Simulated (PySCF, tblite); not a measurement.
# C₇H₃BrN₄: geometry, infrared bands and NMR shifts

Wanted: the infrared bands and NMR shifts of C₇H₃BrN₄ (`N#Cc1c(Br)ccc2cnnn12`), by calculation.

The runs use tblite 0.8.0 and PySCF 2.14.0, with density-fitted response routines of our own; the level of theory stands in each step. All values are computed, except where a source is named. Atoms are numbered from 0 throughout.

## 1. Starting geometry

15 atoms, charge 0, multiplicity 1; geometry from: force field or distance geometry start.

Bonds of the start (Å): N0–C1 1.16, C1–C2 1.44, C2–C3 1.36, C3–Br4 1.90, C3–C5 1.40, C5–C6 1.37, C6–C7 1.38, C7–C8 1.37, C8–N9 1.34, N9–N10 1.32, N10–N11 1.33, N11–C2 1.35, N11–C7 1.32, C5–H12 1.08, C6–H13 1.07, C8–H14 1.10.

## 2. Optimising the geometry with GFN2-xTB

Job settings and geometry (Å):

```
{"job": {"kind": "relax", "xc": "GFN2-xTB", "basis": "xTB"}, "charge": 0, "multiplicity": 1}
N      1.801600     3.354300     0.205900
C      1.320600     2.305900     0.127400
C      0.769100     0.982300     0.055400
C      1.615300    -0.070500    -0.064400
Br     3.498900     0.201400    -0.082600
C      1.183000    -1.398600    -0.148100
C     -0.174800    -1.599200    -0.124600
C     -0.991000    -0.489600    -0.006300
C     -2.356300    -0.425700     0.036600
N     -2.706400     0.859400     0.149500
N     -1.595900     1.576900     0.166100
N     -0.556800     0.756000     0.075100
H      1.869000    -2.228400    -0.220300
H     -0.573100    -2.591400    -0.188200
H     -3.107600    -1.224700    -0.003300
```

Run with:

```sh
$ OMP_NUM_THREADS=1 python probes_run.py task.json out
```

This one command runs all jobs of the session in turn.

**Question.** This job is followed by: GFN2-xTB harmonic vibrations, gas phase; GIAO PBE0/pcSseg-1 NMR shielding, non-relativistic, gas phase. What will the session give for the following? strongest single infrared mode (GFN2-xTB); zero-point energy (GFN2-xTB); 13C shifts against TMS (PBE0/pcSseg-1); 1H shifts against TMS (PBE0/pcSseg-1); 15N shifts against NH3 (PBE0/pcSseg-1); 79Br shifts against HBr (PBE0/pcSseg-1); surface potential, least and greatest.

As calculated:

| quantity | value |
| --- | --- |
| strongest single infrared mode (GFN2-xTB) | 2368 cm⁻¹, 118 km/mol |
| zero-point energy (GFN2-xTB) | 57.0 kcal/mol |
| 13C shifts against TMS (PBE0/pcSseg-1) | 145.3, 140.3, 132.9, 131.9, 126.5, 116.0, 115.5 ppm |
| 1H shifts against TMS (PBE0/pcSseg-1) | 8.37, 8.05, 7.57 ppm |
| 15N shifts against NH3 (PBE0/pcSseg-1) | 397.2, 378.6, 351.7, 283.9 ppm |
| 79Br shifts against HBr (PBE0/pcSseg-1) | 676 ppm |
| surface potential, least and greatest | -1.63 V and 1.82 V |

Over 31 steps the energy fell by 0.351 eV; of the close pairs, C7–N11 changed most, 1.322 to 1.389 Å. All 39 modes are real, so the xTB geometry is a minimum. The strongest single mode, at 2368 cm⁻¹, moves mainly C1 and N0. GFN2-xTB is a fitted tight-binding method: band positions and strengths are rough. Its intensities can rank the bands wrongly. C3 stands next to heavy halogen, whose spin-orbit shielding this run leaves out, so the computed shift lies too far downfield, most of all for carbon beside Br or I. At PBE0/pcSseg-1: The largest span, 1323 ppm, is at Br4, where the paramagnetic term is -1173 ppm. NICS(1)zz of -19 ppm above the planar ring from C2 marks a diatropic (aromatic) ring current. NICS(1)zz of -41 ppm above the planar ring from C7 marks a diatropic (aromatic) ring current. At PBE0/pcSseg-1, counted by nearest atom on the grid, the HOMO lies on C8 21 %; N10 18 %, the LUMO on C2, C6 about 19 % each; C3 13 %. Spin-orbit coupling is left out, which matters for shieldings and couplings at and beside the heavy atoms.

Wall times with 15 atoms in the input: PBE0/pcSseg-1 NMR shielding in PySCF, 79 s, on one thread of Arm Neoverse V2. The hosts were shared with other jobs, which can slow a run.
